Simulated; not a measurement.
# A workflow on GaSiH4OF (SMILES [F][GaH][O][SiH3])

Aim: a series of 71 runs (PBE0/def2-SVP, UPBE0/def2-SVP, PBE/def2-SVP, UPBE/def2-SVP, B3LYP/def2-SVP, UB3LYP/def2-SVP, HF/def2-SVP, UHF/def2-SVP, and more) of FGaH4OSi and its partners. 

The results are computed with an electronic-structure code.

### Step 1. The molecule

The species is GaSiH4OF (8 atoms), meant as a singlet with charge 0. SMILES: `[F][GaH][O][SiH3]`. The shape is that of a PBE0-D4/def2-TZVP optimisation. This is one conformer, not always the lowest. The run starts from this shape.

Bond lengths: F1–Ga2 1.751 Å, Ga2–O3 1.763 Å, O3–Si4 1.639 Å, Ga2–H5 1.537 Å, Si4–H6 1.485 Å, Si4–H7 1.487 Å, Si4–H8 1.487 Å. Angles: F1–Ga2–O3 113.0°, Ga2–O3–Si4 138.2°, F1–Ga2–H5 121.9°, O3–Ga2–H5 125.1°, O3–Si4–H6 108.0°, O3–Si4–H7 111.0°, O3–Si4–H8 111.0°, H6–Si4–H7 109.1°, H6–Si4–H8 109.1°, H7–Si4–H8 108.7°.

### Step 2. A geometry optimisation at PBE0/def2-SVP (paw set gaussian, start density atoms) (run 1)

The input, run.yaml:

```yaml
crystal:
  periodic: [false, false, false]
  atoms:
    - {symbol: F, position_ang: [0.857100, 1.472000, 1.846200]}
    - {symbol: Ga, position_ang: [1.323900, 1.220200, 0.177500]}
    - {symbol: O, position_ang: [0.322200, 0.024800, -0.644000]}
    - {symbol: Si, position_ang: [-0.952800, -0.945800, -0.299100]}
    - {symbol: H, position_ang: [2.493100, 1.984200, -0.463100]}
    - {symbol: H, position_ang: [-1.287500, -1.717200, -1.523200]}
    - {symbol: H, position_ang: [-0.618600, -1.894300, 0.796900]}
    - {symbol: H, position_ang: [-2.137300, -0.143800, 0.108800]}
basis:
  gaussian:
    orbitals: def2-SVP
hamiltonian:
  xc: pbe0
relax: {}
```

Launch:

```
$ dft run run.yaml --threads 1 --pin off --max-ram 3480MiB --events-out events.jsonl --progress --plain --runs-dir runs
```

The log of the run, cut to the lines that bear on the results:

```text
Warning: RAYON_NUM_THREADS=1 ignored (pool sized by the plan → 1); use --threads N
[...]
Functional definition: PBE0
  name "PBE0"
[...]
1007 factors; integrals over basis functions are off by at most 4.1e-4 eV
[...]
mean field -65059.17886348 eV, -2390.8807245374 hartree, gradient 9.3e-6 eV, S^2 0.000000; 0 other end points of the search recorded, 0 dependent functions left out
[...]
reference -65059.17889570 eV, -2390.8807257215 hartree; 33, 33 occupied and 65, 65 virtual orbitals, 1007 factors
relax step   1: F+E_penalty+E_count = -65059.17886348 eV  Δ(F+E_penalty+E_count) = +0.000e0 eV  max|allowed force component| = 5.456e-1 eV/Å  Δτ_max = 0.0000 Å  (25 SCF iters, accepted)
[...]
relax step   7: F+E_penalty+E_count = -65059.19201907 eV  Δ(F+E_penalty+E_count) = -1.584e-5 eV  max|allowed force component| = 1.648e-2 eV/Å  Δτ_max = 0.0088 Å  (25 SCF iters, accepted)
[...]
relax step   8: F+E_penalty+E_count = -65059.19205426 eV  Δ(F+E_penalty+E_count) = -3.518e-5 eV  max|allowed force component| = 4.886e-4 eV/Å  Δτ_max = 0.0026 Å  (24 SCF iters, accepted)
1007 factors; integrals over basis functions are off by at most 4.3e-4 eV
[...]
mean field -65059.19205426 eV, -2390.8812092896 hartree, gradient 6.3e-6 eV, S^2 0.000000; 1 other end points of the search recorded, 0 dependent functions left out
[...]
reference -65059.19208661 eV, -2390.8812104787 hartree; 33, 33 occupied and 65, 65 virtual orbitals, 1007 factors
Total energy: -65059.19208661 eV, -2390.8812104787 hartree
Atom 0 at     0.916033     1.531633     1.866800 Å, force    -0.000054    -0.000035    -0.000211 eV/Å
Atom 1 at     1.342694     1.242632     0.193252 Å, force    -0.000057    -0.000283     0.000438 eV/Å
Atom 2 at     0.317137     0.041656    -0.594672 Å, force     0.000123    -0.000087     0.000050 eV/Å
Atom 3 at    -0.972227    -0.963248    -0.301271 Å, force    -0.000489    -0.000209    -0.000204 eV/Å
Atom 4 at     2.506605     1.982864    -0.492333 Å, force     0.000076     0.000237    -0.000180 eV/Å
Atom 5 at    -1.272945    -1.716916    -1.553498 Å, force     0.000076     0.000101     0.000209 eV/Å
Atom 6 at    -0.654619    -1.938571     0.786620 Å, force     0.000169     0.000237    -0.000106 eV/Å
Atom 7 at    -2.182579    -0.179950     0.095102 Å, force     0.000156     0.000039     0.000003 eV/Å
Dipole moment:     0.203190     0.075501    -0.256085 e Å
```

It took 45 s on 1 thread of Intel Xeon Platinum 8259CL at 2.50GHz (Skylake/Cascade Lake), shared host; peak memory 0.23 GiB.

The path in brief:

| step | energy from the first frame kept (eV) | largest force (eV/Å) |
| --- | --- | --- |
| 1 | 0.0000 | 0.7016 |
| 2 | -0.0096 | 0.3949 |
| 3 | -0.0125 | 0.0549 |
| 4 | -0.0127 | 0.0645 |
| 5 | -0.0131 | 0.0515 |
| 6 | -0.0131 | 0.0212 |
| 7 | -0.0132 | 0.0209 |
| 8 | -0.0132 | 0.0006 |

After the run. Bond lengths: F1–Ga2 1.751 Å, Ga2–O3 1.765 Å, O3–Si4 1.661 Å, Ga2–H5 1.540 Å, Si4–H6 1.492 Å, Si4–H7 1.495 Å, Si4–H8 1.495 Å. Angles: F1–Ga2–O3 113.4°, Ga2–O3–Si4 141.6°, F1–Ga2–H5 122.0°, O3–Ga2–H5 124.6°, O3–Si4–H6 108.3°, O3–Si4–H7 111.0°, O3–Si4–H8 111.0°, H6–Si4–H7 108.9°, H6–Si4–H8 108.9°, H7–Si4–H8 108.7°.

### Step 3. The doublet cation: a structure relaxation at UPBE0/def2-SVP (paw set gaussian, start density atoms) (run 2)

The input, job.yaml:

```yaml
basis:
  gaussian:
    orbitals: def2-SVP
crystal:
  periodic: [false, false, false]
  atoms:
    - {symbol: F, position_ang: [0.857100, 1.472000, 1.846200]}
    - {symbol: Ga, position_ang: [1.323900, 1.220200, 0.177500]}
    - {symbol: O, position_ang: [0.322200, 0.024800, -0.644000]}
    - {symbol: Si, position_ang: [-0.952800, -0.945800, -0.299100]}
    - {symbol: H, position_ang: [2.493100, 1.984200, -0.463100]}
    - {symbol: H, position_ang: [-1.287500, -1.717200, -1.523200]}
    - {symbol: H, position_ang: [-0.618600, -1.894300, 0.796900]}
    - {symbol: H, position_ang: [-2.137300, -0.143800, 0.108800]}
relax: {}
total_charge: 1
hamiltonian:
  xc: {name: PBE0}
magnetization:
  spin_polarized: true
  initial_magnetization: 1
```

Launch:

```
$ dft run job.yaml --threads 1 --pin off --max-ram 3480MiB --events-out events.jsonl --progress --plain --runs-dir runs
```

The log of the run, cut to the lines that bear on the results:

```text
Warning: RAYON_NUM_THREADS=1 ignored (pool sized by the plan → 1); use --threads N
[...]
Functional definition: PBE0
  name "PBE0"
[...]
1006 factors; integrals over basis functions are off by at most 4.1e-4 eV
[...]
mean field -65048.19918465 eV, -2390.4772287829 hartree, gradient 1.8e-7 eV, S^2 0.760047; 7 other end points of the search recorded, 0 dependent functions left out
[...]
reference -65048.19921628 eV, -2390.4772299453 hartree; 33, 32 occupied and 65, 66 virtual orbitals, 1006 factors
relax step   1: F+E_penalty+E_count = -65048.19918465 eV  Δ(F+E_penalty+E_count) = +0.000e0 eV  max|allowed force component| = 2.308e0 eV/Å  Δτ_max = 0.0000 Å  (349 SCF iters, accepted)
[...]
relax step   6: F+E_penalty+E_count = -65048.85099546 eV  Δ(F+E_penalty+E_count) = -1.950e-3 eV  max|allowed force component| = 6.348e-1 eV/Å  Δτ_max = 0.1279 Å  (43 SCF iters, accepted)
[...]
reference -65048.91636730 eV, -2390.5035847593 hartree; 33, 32 occupied and 65, 66 virtual orbitals, 1006 factors
Total energy: -65048.91636730 eV, -2390.5035847593 hartree
Atom 0 at     1.206530     1.785527     1.898352 Å, force    -0.000103    -0.000238    -0.000549 eV/Å
Atom 1 at     1.475250     1.370619     0.253854 Å, force    -0.000772    -0.000417    -0.000008 eV/Å
Atom 2 at     0.079998     0.097942     0.041487 Å, force     0.002537     0.001361     0.001300 eV/Å
Atom 3 at    -1.131665    -1.022612    -0.122505 Å, force     0.000597    -0.001926    -0.000845 eV/Å
Atom 4 at     2.368799     1.661683    -0.945987 Å, force    -0.000526     0.000366    -0.000279 eV/Å
Atom 5 at    -0.649066    -1.187711    -1.606305 Å, force     0.000245     0.000219    -0.000101 eV/Å
Atom 6 at    -0.864039    -2.283261     0.607856 Å, force    -0.001154    -0.000192     0.000343 eV/Å
Atom 7 at    -2.485709    -0.422087    -0.126751 Å, force    -0.000825     0.000828     0.000139 eV/Å
Dipole moment:    -0.507467    -0.747197    -0.779652 e Å
```

Wall time 3.5 min (1 thread of Intel Xeon Platinum 8259CL at 2.50GHz (Skylake/Cascade Lake), shared host); peak memory 0.37 GiB.

Step by step:

| step | energy from the first frame kept (eV) | largest force (eV/Å) |
| --- | --- | --- |
| 1 | 0.0000 | 3.3410 |
| 2 | -0.4057 | 1.7318 |
| 3 | -0.5690 | 0.5434 |
| 4 | -0.6127 | 0.3753 |
| 5 | -0.6499 | 0.2915 |
| 6 | -0.6518 | 0.7105 |
| 7 | -0.6703 | 0.4723 |
| 8 | -0.6844 | 0.3926 |
| 9 | -0.7013 | 0.2241 |
| 10 | -0.6969 | 0.5200 |
| 11 | -0.7090 | 0.2063 |
| 12 | -0.7148 | 0.1182 |
| 13 | -0.7160 | 0.0901 |
| 14 | -0.7167 | 0.0449 |
| 15 | -0.7168 | 0.0709 |
| 16 | -0.7151 | 0.1174 |
| 17 | -0.7170 | 0.0442 |
| 18 | -0.7171 | 0.0407 |
| 19 | -0.7171 | 0.0137 |
| 20 | -0.7172 | 0.0032 |

After the run. Bond lengths: F1–Ga2 1.717 Å, Ga2–O3 1.900 Å, O3–Si4 1.659 Å, Ga2–H5 1.524 Å, Si4–H6 1.569 Å, Si4–H7 1.481 Å, Si4–H8 1.481 Å. Angles: F1–Ga2–O3 98.9°, Ga2–O3–Si4 179.2°, F1–Ga2–H5 143.1°, O3–Ga2–H5 118.1°, O3–Si4–H6 86.6°, O3–Si4–H7 113.2°, O3–Si4–H8 113.2°, H6–Si4–H7 108.7°, H6–Si4–H8 108.7°, H7–Si4–H8 120.8°.

Runs 3 to 47 aren't shown in full; the table further down has their settings and results.

### Step 4. SiH3O: a single-point energy at U-wB97M-V/def2-SVP (paw set gaussian, start density atoms) (run 48)

The input, input.yaml:

```yaml
crystal:
  periodic: [false, false, false]
  atoms:
    - symbol: O
      position_ang: [0.333872, 0.009663, -0.708306]
    - symbol: Si
      position_ang: [-0.971255, -0.946923, -0.261326]
    - symbol: H
      position_ang: [-1.239924, -1.682646, -1.540137]
    - symbol: H
      position_ang: [-0.629743, -1.914142, 0.822805]
    - symbol: H
      position_ang: [-2.166951, -0.142252, 0.126363]
basis:
  gaussian: {orbitals: def2-SVP}
magnetization: {spin_polarized: true, initial_magnetization: 1}
hamiltonian: {xc: {name: wB97M-V}}
```

Launch:

```
$ dft run input.yaml --threads 1 --pin off --max-ram 3480MiB --events-out events.jsonl --progress --plain --runs-dir runs
```

The log of the run, cut to the lines that bear on the results:

```text
Warning: RAYON_NUM_THREADS=1 ignored (pool sized by the plan → 1); use --threads N
Functional definition: wB97M-V
  name "wB97M-V"
[...]
  gx(w, u) = 1 - cx + cx01*u + cx10*w
  gss(w, u) = css00 + css04*u^4 + css10*w + css20*w^2 + css43*w^4*u^3
  gos(w, u) = cos00 + cos10*w + (cos20 + cos21*u)*w^2 + (cos60 + cos61*u)*w^6
[...]
      + integral(e_c_pw_mod_opposite_spin*gos(b97_w_opposite, b97_u_opposite)) + vv10(b, c)
449 factors; integrals over basis functions are off by at most 1.2e-3 eV
154 factors; integrals over basis functions are off by at most 8.3e-6 eV
[...]
mean field -9966.01846258 eV, -366.2444232897 hartree, gradient 3.1e-6 eV, S^2 0.753693; 1 other end points of the search recorded, 0 dependent functions left out
reference -9966.01849314 eV, -366.2444244128 hartree; 13, 12 occupied and 34, 35 virtual orbitals, 449 factors
Total energy: -9966.01849314 eV, -366.2444244128 hartree
```

Run time: 8.1 s. Hardware: 1 thread of Intel Xeon Platinum 8259CL at 2.50GHz (Skylake/Cascade Lake), shared host; peak memory 0.2 GiB.

Runs 49 to 70 aren't shown in full; the table further down has their settings and results.

### Step 5. The F atom: the energy at UPBE0-D4/def2-SVP (paw set gaussian, start density atoms) (run 71)

The input, run.yaml:

```yaml
crystal:
  periodic: [false, false, false]
  atoms:
    - {symbol: F, position_ang: [0.857100, 1.472000, 1.846200]}
basis:
  gaussian:
    orbitals: def2-SVP
magnetization:
  spin_polarized: true
  initial_magnetization: 1
hamiltonian:
  xc: pbe0
  dispersion: d4
```

Run the same way, it converges to -99.54906 Eh (log not shown).

### Step 6. The series

| run | level | broken bond | fragment atoms | partner | energy (Eh) | wall time |
| --- | --- | --- | --- | --- | --- | --- |
| 1 | PBE0/def2-SVP (paw set gaussian, start density atoms) | – | – | base | -2390.881210 | 45 s |
| 2 | UPBE0/def2-SVP (paw set gaussian, start density atoms) | – | – | cation | -2390.503585 | 3.5 min |
| 3 | UPBE0/def2-SVP (paw set gaussian, start density atoms) | – | – | anion | -2390.907408 | 2.6 min |
| 4 | UPBE0/def2-SVP (paw set gaussian, start density atoms) | (3, 2) | (3, 4, 6, 7, 8) | fragment | -366.094519 | 15 s |
| 5 | UPBE0/def2-SVP (paw set gaussian, start density atoms) | (3, 2) | (1, 2, 5) | fragment | -2024.613045 | 8.4 s |
| 6 | UPBE0/def2-SVP (paw set gaussian, start density atoms) | (4, 3) | (4, 6, 7, 8) | fragment | -291.006775 | 2.9 s |
| 7 | UPBE0/def2-SVP (paw set gaussian, start density atoms) | (4, 3) | (1, 2, 3, 5) | fragment | -2099.679711 | 24 s |
| 8 | UPBE0/def2-SVP (paw set gaussian, start density atoms) | (2, 1) | (2, 3, 4, 5, 6, 7, 8) | fragment | -2291.128228 | 40 s |
| 9 | PBE/def2-SVP (paw set gaussian, start density atoms) | – | – | base | -2390.808338 | 2 s |
| 10 | UPBE/def2-SVP (paw set gaussian, start density atoms) | – | – | cation | -2390.442371 | 6.6 s |
| 11 | UPBE/def2-SVP (paw set gaussian, start density atoms) | – | – | anion | -2390.834592 | 3.9 s |
| 12 | UPBE/def2-SVP (paw set gaussian, start density atoms) | (3, 2) | (3, 4, 6, 7, 8) | fragment | -366.062622 | 2.7 s |
| 13 | UPBE/def2-SVP (paw set gaussian, start density atoms) | (3, 2) | (1, 2, 5) | fragment | -2024.575539 | 0.96 s |
| 14 | UPBE/def2-SVP (paw set gaussian, start density atoms) | (4, 3) | (4, 6, 7, 8) | fragment | -290.973043 | 0.56 s |
| 15 | UPBE/def2-SVP (paw set gaussian, start density atoms) | (4, 3) | (1, 2, 3, 5) | fragment | -2099.641063 | 5.1 s |
| 16 | UPBE/def2-SVP (paw set gaussian, start density atoms) | (2, 1) | (2, 3, 4, 5, 6, 7, 8) | fragment | -2291.056688 | 2.6 s |
| 17 | UPBE/def2-SVP (paw set gaussian, start density atoms) | (2, 1) | (1) | fragment | -99.539757 | 0.38 s |
| 18 | B3LYP/def2-SVP (paw set gaussian, start density atoms) | – | – | base | -2391.509647 | 3.6 s |
| 19 | UB3LYP/def2-SVP (paw set gaussian, start density atoms) | – | – | cation | -2391.132717 | 7.2 s |
| 20 | UB3LYP/def2-SVP (paw set gaussian, start density atoms) | – | – | anion | -2391.536614 | 6.3 s |
| 21 | UB3LYP/def2-SVP (paw set gaussian, start density atoms) | (3, 2) | (3, 4, 6, 7, 8) | fragment | -366.325902 | 2.4 s |
| 22 | UB3LYP/def2-SVP (paw set gaussian, start density atoms) | (3, 2) | (1, 2, 5) | fragment | -2025.014496 | 1.5 s |
| 23 | UB3LYP/def2-SVP (paw set gaussian, start density atoms) | (4, 3) | (4, 6, 7, 8) | fragment | -291.158545 | 0.72 s |
| 24 | UB3LYP/def2-SVP (paw set gaussian, start density atoms) | (4, 3) | (1, 2, 3, 5) | fragment | -2100.157105 | 5.4 s |
| 25 | UB3LYP/def2-SVP (paw set gaussian, start density atoms) | (2, 1) | (2, 3, 4, 5, 6, 7, 8) | fragment | -2291.664952 | 4.5 s |
| 26 | UB3LYP/def2-SVP (paw set gaussian, start density atoms) | (2, 1) | (1) | fragment | -99.640474 | 0.18 s |
| 27 | HF/def2-SVP (paw set gaussian, start density atoms) | – | – | base | -2388.441949 | 1.8 s |
| 28 | UHF/def2-SVP (paw set gaussian, start density atoms) | – | – | cation | -2388.087445 | 11 s |
| 29 | UHF/def2-SVP (paw set gaussian, start density atoms) | – | – | anion | -2388.450674 | 3 s |
| 30 | UHF/def2-SVP (paw set gaussian, start density atoms) | (3, 2) | (3, 4, 6, 7, 8) | fragment | -365.359181 | 0.9 s |
| 31 | UHF/def2-SVP (paw set gaussian, start density atoms) | (3, 2) | (1, 2, 5) | fragment | -2022.944735 | 0.6 s |
| 32 | UHF/def2-SVP (paw set gaussian, start density atoms) | (4, 3) | (4, 6, 7, 8) | fragment | -290.533840 | 0.16 s |
| 33 | UHF/def2-SVP (paw set gaussian, start density atoms) | (4, 3) | (1, 2, 3, 5) | fragment | -2097.750736 | 3.6 s |
| 34 | UHF/def2-SVP (paw set gaussian, start density atoms) | (2, 1) | (2, 3, 4, 5, 6, 7, 8) | fragment | -2289.007033 | 2.1 s |
| 35 | UHF/def2-SVP (paw set gaussian, start density atoms) | (2, 1) | (1) | fragment | -99.284051 | 0.06 s |
| 36 | MP2/def2-SVP (paw set gaussian, start density atoms) | – | – | base | -2389.124510 | 2.2 s |
| 37 | UMP2/def2-SVP (paw set gaussian, start density atoms) | – | – | cation | -2388.723934 | 11 s |
| 38 | UMP2/def2-SVP (paw set gaussian, start density atoms) | – | – | anion | -2389.137835 | 3.6 s |
| 39 | UMP2/def2-SVP (paw set gaussian, start density atoms) | (3, 2) | (3, 4, 6, 7, 8) | fragment | -365.601637 | 1 s |
| 40 | UMP2/def2-SVP (paw set gaussian, start density atoms) | (3, 2) | (1, 2, 5) | fragment | -2023.327438 | 0.66 s |
| 41 | UMP2/def2-SVP (paw set gaussian, start density atoms) | (4, 3) | (4, 6, 7, 8) | fragment | -290.627489 | 0.16 s |
| 42 | UMP2/def2-SVP (paw set gaussian, start density atoms) | (4, 3) | (1, 2, 3, 5) | fragment | -2098.287246 | 3.6 s |
| 43 | UMP2/def2-SVP (paw set gaussian, start density atoms) | (2, 1) | (2, 3, 4, 5, 6, 7, 8) | fragment | -2289.487789 | 2.1 s |
| 44 | UMP2/def2-SVP (paw set gaussian, start density atoms) | (2, 1) | (1) | fragment | -99.422431 | 0.08 s |
| 45 | wB97M-V/def2-SVP (paw set gaussian, start density atoms) | – | – | base | -2391.256551 | 13 s |
| 46 | U-wB97M-V/def2-SVP (paw set gaussian, start density atoms) | – | – | cation | -2390.873693 | 30 s |
| 47 | U-wB97M-V/def2-SVP (paw set gaussian, start density atoms) | – | – | anion | -2391.279475 | 22 s |
| 48 | U-wB97M-V/def2-SVP (paw set gaussian, start density atoms) | (3, 2) | (3, 4, 6, 7, 8) | fragment | -366.244424 | 8.1 s |
| 49 | U-wB97M-V/def2-SVP (paw set gaussian, start density atoms) | (3, 2) | (1, 2, 5) | fragment | -2024.829803 | 5.7 s |
| 50 | U-wB97M-V/def2-SVP (paw set gaussian, start density atoms) | (4, 3) | (4, 6, 7, 8) | fragment | -291.092703 | 2.4 s |
| 51 | U-wB97M-V/def2-SVP (paw set gaussian, start density atoms) | (4, 3) | (1, 2, 3, 5) | fragment | -2099.955906 | 20 s |
| 52 | U-wB97M-V/def2-SVP (paw set gaussian, start density atoms) | (2, 1) | (2, 3, 4, 5, 6, 7, 8) | fragment | -2291.430972 | 16 s |
| 53 | U-wB97M-V/def2-SVP (paw set gaussian, start density atoms) | (2, 1) | (1) | fragment | -99.614309 | 0.48 s |
| 54 | r2SCAN/def2-SVP (paw set gaussian, start density atoms) | – | – | base | -2391.324256 | 4.5 s |
| 55 | U-r2SCAN/def2-SVP (paw set gaussian, start density atoms) | – | – | cation | -2390.950706 | 12 s |
| 56 | U-r2SCAN/def2-SVP (paw set gaussian, start density atoms) | – | – | anion | -2391.354540 | 8.7 s |
| 57 | U-r2SCAN/def2-SVP (paw set gaussian, start density atoms) | (3, 2) | (3, 4, 6, 7, 8) | fragment | -366.236776 | 7.2 s |
| 58 | U-r2SCAN/def2-SVP (paw set gaussian, start density atoms) | (3, 2) | (1, 2, 5) | fragment | -2024.914623 | 2.3 s |
| 59 | U-r2SCAN/def2-SVP (paw set gaussian, start density atoms) | (4, 3) | (4, 6, 7, 8) | fragment | -291.105747 | 1.3 s |
| 60 | U-r2SCAN/def2-SVP (paw set gaussian, start density atoms) | (4, 3) | (1, 2, 3, 5) | fragment | -2100.024860 | 9 s |
| 61 | U-r2SCAN/def2-SVP (paw set gaussian, start density atoms) | (2, 1) | (2, 3, 4, 5, 6, 7, 8) | fragment | -2291.518781 | 6.3 s |
| 62 | U-r2SCAN/def2-SVP (paw set gaussian, start density atoms) | (2, 1) | (1) | fragment | -99.598774 | 0.48 s |
| 63 | PBE0-D4/def2-SVP (paw set gaussian, start density atoms) | – | – | base | -2390.886088 | 3.6 s |
| 64 | UPBE0-D4/def2-SVP (paw set gaussian, start density atoms) | – | – | cation | -2390.507621 | 8.1 s |
| 65 | UPBE0-D4/def2-SVP (paw set gaussian, start density atoms) | – | – | anion | -2390.913569 | 6.3 s |
| 66 | UPBE0-D4/def2-SVP (paw set gaussian, start density atoms) | (3, 2) | (3, 4, 6, 7, 8) | fragment | -366.096077 | 2.5 s |
| 67 | UPBE0-D4/def2-SVP (paw set gaussian, start density atoms) | (3, 2) | (1, 2, 5) | fragment | -2024.613838 | 1.5 s |
| 68 | UPBE0-D4/def2-SVP (paw set gaussian, start density atoms) | (4, 3) | (4, 6, 7, 8) | fragment | -291.007805 | 0.7 s |
| 69 | UPBE0-D4/def2-SVP (paw set gaussian, start density atoms) | (4, 3) | (1, 2, 3, 5) | fragment | -2099.681280 | 5.7 s |
| 70 | UPBE0-D4/def2-SVP (paw set gaussian, start density atoms) | (2, 1) | (2, 3, 4, 5, 6, 7, 8) | fragment | -2291.132259 | 4.8 s |
| 71 | UPBE0-D4/def2-SVP (paw set gaussian, start density atoms) | (2, 1) | (1) | fragment | -99.549058 | 0.16 s |

### Step 7. Summary of results

```
                                                                                                                                         quantity         value
                                                                                                                     F atom, run 71: total energy  -99.54906 Eh
                                                                                                                             F atom, run 71: ⟨S²⟩         0.751
                             adiabatic electron affinity (to the doublet anion, shapes relaxed at PBE0/def2-SVP, no zero-point term), HF/def2-SVP      0.237 eV
                        adiabatic electron affinity (to the doublet anion, shapes relaxed at PBE0/def2-SVP, no zero-point term), wB97M-V/def2-SVP      0.624 eV
    dissociation energy of the O3–Ga2 bond into doublet SiH3O and doublet GaHF (shapes relaxed at PBE0/def2-SVP, no zero-point term), HF/def2-SVP      3.756 eV
   dissociation energy of the O3–Ga2 bond into doublet SiH3O and doublet GaHF (shapes relaxed at PBE0/def2-SVP, no zero-point term), MP2/def2-SVP      5.318 eV
 dissociation energy of the Ga2–F1 bond into doublet GaSiH4O and doublet F (shapes relaxed at PBE0/def2-SVP, no zero-point term), r2SCAN/def2-SVP      5.625 eV
dissociation energy of the Ga2–F1 bond into doublet GaSiH4O and doublet F (shapes relaxed at PBE0/def2-SVP, no zero-point term), PBE0-D4/def2-SVP      5.572 eV
                                                           adiabatic ionisation energy (to the doublet cation, no zero-point term), PBE0/def2-SVP     10.276 eV
                       adiabatic ionisation energy (to the doublet cation, shapes relaxed at PBE0/def2-SVP, no zero-point term), PBE0-D4/def2-SVP     10.299 eV
```

**Reading.** At HF/def2-SVP: the adiabatic electron affinity (to the doublet anion, shapes relaxed at PBE0/def2-SVP, no zero-point term) is 0.24 eV (5.5 kcal/mol). At wB97M-V/def2-SVP: the adiabatic electron affinity (to the doublet anion, shapes relaxed at PBE0/def2-SVP, no zero-point term) is 0.62 eV (14.4 kcal/mol). At HF/def2-SVP: the dissociation energy of the O3–Ga2 bond into doublet SiH3O and doublet GaHF (shapes relaxed at PBE0/def2-SVP, no zero-point term) is 3.76 eV (362 kJ/mol). At MP2/def2-SVP: the dissociation energy of the O3–Ga2 bond into doublet SiH3O and doublet GaHF (shapes relaxed at PBE0/def2-SVP, no zero-point term) is 5.32 eV (123 kcal/mol). At r2SCAN/def2-SVP: the dissociation energy of the Ga2–F1 bond into doublet GaSiH4O and doublet F (shapes relaxed at PBE0/def2-SVP, no zero-point term) is 5.62 eV (543 kJ/mol). At PBE0-D4/def2-SVP: the dissociation energy of the Ga2–F1 bond into doublet GaSiH4O and doublet F (shapes relaxed at PBE0/def2-SVP, no zero-point term) is 5.57 eV (128 kcal/mol). Totals of different functionals can't be ranked against each other. All runs together took 13 min, the longest 3.5 min.
